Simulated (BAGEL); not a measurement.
**GeNH2F2 (SMILES [NH2][Ge]([F])[F]) at ROHF/6-31G(d) (density fitting with qzvpp-jkfit, spherical functions)**

What is the energy change on altering one bond length of GeNH2F2 at ROHF/6-31G* (density fitting with qzvpp-jkfit, spherical functions)? 

The calculation is run with BAGEL 1.2.2.

5 further runs of the same task are left out: 3 that didn't finish, 2 set aside as unsound or not needed. Runs told in other sessions of the task aren't counted.

## (1) The molecule

GeNH2F2 has 6 atoms, charge 0, and is taken as a doublet. As SMILES, `[NH2][Ge]([F])[F]`. The shape is that of a PBE0-D4/def2-TZVP optimisation. This is one conformer, not always the lowest.

Bond lengths: N1–Ge2 1.835 Å, Ge2–F3 1.736 Å, Ge2–F4 1.736 Å, N1–H5 1.013 Å, N1–H6 1.013 Å. Angles: N1–Ge2–F3 105.1°, N1–Ge2–F4 105.2°, F3–Ge2–F4 106.0°, Ge2–N1–H5 113.8°, Ge2–N1–H6 113.8°, H5–N1–H6 109.2°.

## (2) The energy at ROHF/6-31G(d) (density fitting with qzvpp-jkfit, spherical functions)

Contents of input.json:

```json
{ "bagel": [

{
  "title": "molecule",
  "basis": "6-31gs.json",
  "df_basis": "qzvpp-jkfit",
  "angstrom": true,
  "geometry": [
    { "atom": "N", "xyz": [   -0.210000,    0.851700,   -0.337900 ] },
    { "atom": "Ge", "xyz": [   -0.063300,   -0.777400,    0.494800 ] },
    { "atom": "F", "xyz": [    1.530800,   -0.792600,    1.183100 ] },
    { "atom": "F", "xyz": [   -0.040400,   -1.943900,   -0.791100 ] },
    { "atom": "H", "xyz": [   -0.118800,    1.641600,    0.290300 ] },
    { "atom": "H", "xyz": [   -1.056300,    0.956600,   -0.885200 ] }
  ]
},
{
  "title": "rohf",
  "nopen": 1
},
{
  "title": "print",
  "file": "orbitals.molden",
  "orbitals": true
}

]}
```

The basis set 6-31G* is read from a file made from the Basis Set Exchange's data (not shown).

On the command line:

```sh
$ BAGEL_NUM_THREADS=1 BAGEL input.json > input.out
```

Output:

```text
* using 1 threads per process

  ===============================================================
  ===============================================================

  *** Geometry ***

  { "atom" : "N", "xyz" : [     -0.396842,      1.609480,     -0.638538 ] },
  { "atom" : "Ge", "xyz" : [     -0.119620,     -1.469073,      0.935036 ] },
  { "atom" : "F", "xyz" : [      2.892793,     -1.497797,      2.235735 ] },
  { "atom" : "F", "xyz" : [     -0.076345,     -3.673439,     -1.494962 ] },
  { "atom" : "H", "xyz" : [     -0.224499,      3.102174,      0.548587 ] },
  { "atom" : "H", "xyz" : [     -1.996118,      1.807712,     -1.672786 ] },

  Number of auxiliary basis functions:      533

  Since a DF basis is specified, we compute 2- and 3-index integrals:
    o Being stored without compression. Storage requirement is 0.026 GB

  Number of basis functions:       78
  Number of electrons      :       59

    * METHOD: MOLECULE                             0.30

  *** Open-shell HF ***

  === Nuclear Repulsion ===
   306.3013028252

      * DIIS with orbital gradients will be used.

  === ROHF iteration (6-31gs.json) ===
      0      -2329.27242952          0.05051024           0.20
      1      -2329.46924824          0.03523896           0.21
      2      -2329.55200537          0.02309353           0.20
      3      -2329.61166637          0.00133097           0.19
      4      -2329.61242897          0.00073143           0.21
      5      -2329.61284052          0.00030603           0.21
      6      -2329.61298628          0.00012365           0.20
      7      -2329.61304565          0.00004559           0.21
      8      -2329.61306486          0.00001976           0.21
      9      -2329.61306777          0.00000636           0.21
     10      -2329.61306828          0.00000208           0.20
     11      -2329.61306895          0.00000089           0.21
     12      -2329.61306892          0.00000031           0.21
     13      -2329.61306897          0.00000016           0.20
     14      -2329.61306899          0.00000009           0.21
     15      -2329.61306900          0.00000003           0.21
     16      -2329.61306900          0.00000002           0.20
     17      -2329.61306901          0.00000001           0.19
    * SCF iteration converged.

    * S^2 (ROHF) is 0.7500

    * Permanent dipole moment:
           (    1.333603,    -0.901561,    -0.536139) a.u.

    * METHOD: ROHF                                 3.94

    * METHOD: PRINT                                0.01

  ===============================================================
```

Wall time 4.5 s (1 thread of Arm Neoverse V2, shared host); peak memory 0.12 GiB.

## (3) The distorted shape, same level

Contents of input.json:

```json
{ "bagel" : [

{
  "title" : "molecule",
  "basis" : "6-31gs.json",
  "df_basis" : "qzvpp-jkfit",
  "angstrom" : "true",
  "geometry" : [
    { "atom" : "N", "xyz" : [   -0.255597,    0.456779,   -0.651977 ] },
    { "atom" : "Ge", "xyz" : [   -0.108897,   -1.172321,    0.180723 ] },
    { "atom" : "F", "xyz" : [    1.485203,   -1.187521,    0.869023 ] },
    { "atom" : "F", "xyz" : [   -0.085997,   -2.338821,   -1.105177 ] },
    { "atom" : "H", "xyz" : [   -0.118800,    1.641600,    0.290300 ] },
    { "atom" : "H", "xyz" : [   -1.101897,    0.561679,   -1.199277 ] }
  ]
},
{
  "title" : "rohf",
  "nopen" : 1
},
{
  "title" : "print",
  "file" : "orbitals.molden",
  "orbitals" : "true"
}

]}
```

The basis set 6-31G* is read from a file made from the Basis Set Exchange's data (not shown).

On the command line:

```sh
$ BAGEL_NUM_THREADS=1 BAGEL input.json > input.out
```

Output:

```text
* using 1 threads per process

  ===============================================================
  ===============================================================

  *** Geometry ***

  { "atom" : "N", "xyz" : [     -0.483008,      0.863187,     -1.232058 ] },
  { "atom" : "Ge", "xyz" : [     -0.205786,     -2.215366,      0.341517 ] },
  { "atom" : "F", "xyz" : [      2.806627,     -2.244089,      1.642215 ] },
  { "atom" : "F", "xyz" : [     -0.162511,     -4.419731,     -2.088482 ] },
  { "atom" : "H", "xyz" : [     -0.224499,      3.102174,      0.548587 ] },
  { "atom" : "H", "xyz" : [     -2.082284,      1.061419,     -2.266305 ] },

  Number of auxiliary basis functions:      533

  Since a DF basis is specified, we compute 2- and 3-index integrals:
    o Being stored without compression. Storage requirement is 0.026 GB

  Number of basis functions:       78
  Number of electrons      :       59

    * METHOD: MOLECULE                             0.30

  *** Open-shell HF ***

  === Nuclear Repulsion ===
   303.8055814781

      * DIIS with orbital gradients will be used.

  === ROHF iteration (6-31gs.json) ===
      0      -2329.15497937          0.05152060           0.21
      1      -2329.34400593          0.03777162           0.21
      2      -2329.43011392          0.02701161           0.20
      3      -2329.51234824          0.00191343           0.21
      4      -2329.51359998          0.00121684           0.21
      5      -2329.51451419          0.00050341           0.20
      6      -2329.51486870          0.00028734           0.20
      7      -2329.51499229          0.00012820           0.20
      8      -2329.51502710          0.00002737           0.20
      9      -2329.51505012          0.00000862           0.19
     10      -2329.51505260          0.00000418           0.21
     11      -2329.51505263          0.00000136           0.20
     12      -2329.51505278          0.00000062           0.19
     13      -2329.51505281          0.00000031           0.20
     14      -2329.51505285          0.00000015           0.21
     15      -2329.51505286          0.00000008           0.21
     16      -2329.51505287          0.00000003           0.20
     17      -2329.51505288          0.00000001           0.21
     18      -2329.51505288          0.00000001           0.21
    * SCF iteration converged.

    * S^2 (ROHF) is 0.7500

    * Permanent dipole moment:
           (    1.336347,    -0.926080,    -0.554262) a.u.

    * METHOD: ROHF                                 4.13

    * METHOD: PRINT                                0.01

  ===============================================================
```

It took 4.8 s on 1 thread of Arm Neoverse V2, shared host; peak memory 0.13 GiB.

## (4) Results

Level: ROHF/6-31G* (density fitting with qzvpp-jkfit, spherical functions).

| quantity | value |
| --- | --- |
| first shape: total energy | -2329.61307 Eh |
| first shape: dipole moment | 4.31 D |
| first shape: ⟨S²⟩ | 0.750 |
| distorted shape: total energy | -2329.51505 Eh |
| distorted shape: dipole moment | 4.37 D |
| distorted shape: ⟨S²⟩ | 0.750 |
| energy change with the N1–H5 bond stretched from 1.013 to 1.520 Å | 2.667 eV |

With the N1–H5 bond stretched from 1.013 to 1.520 Å the energy rises by 2.67 eV (62 kcal/mol). The first shape isn't relaxed at this level, so the change isn't measured from a minimum.
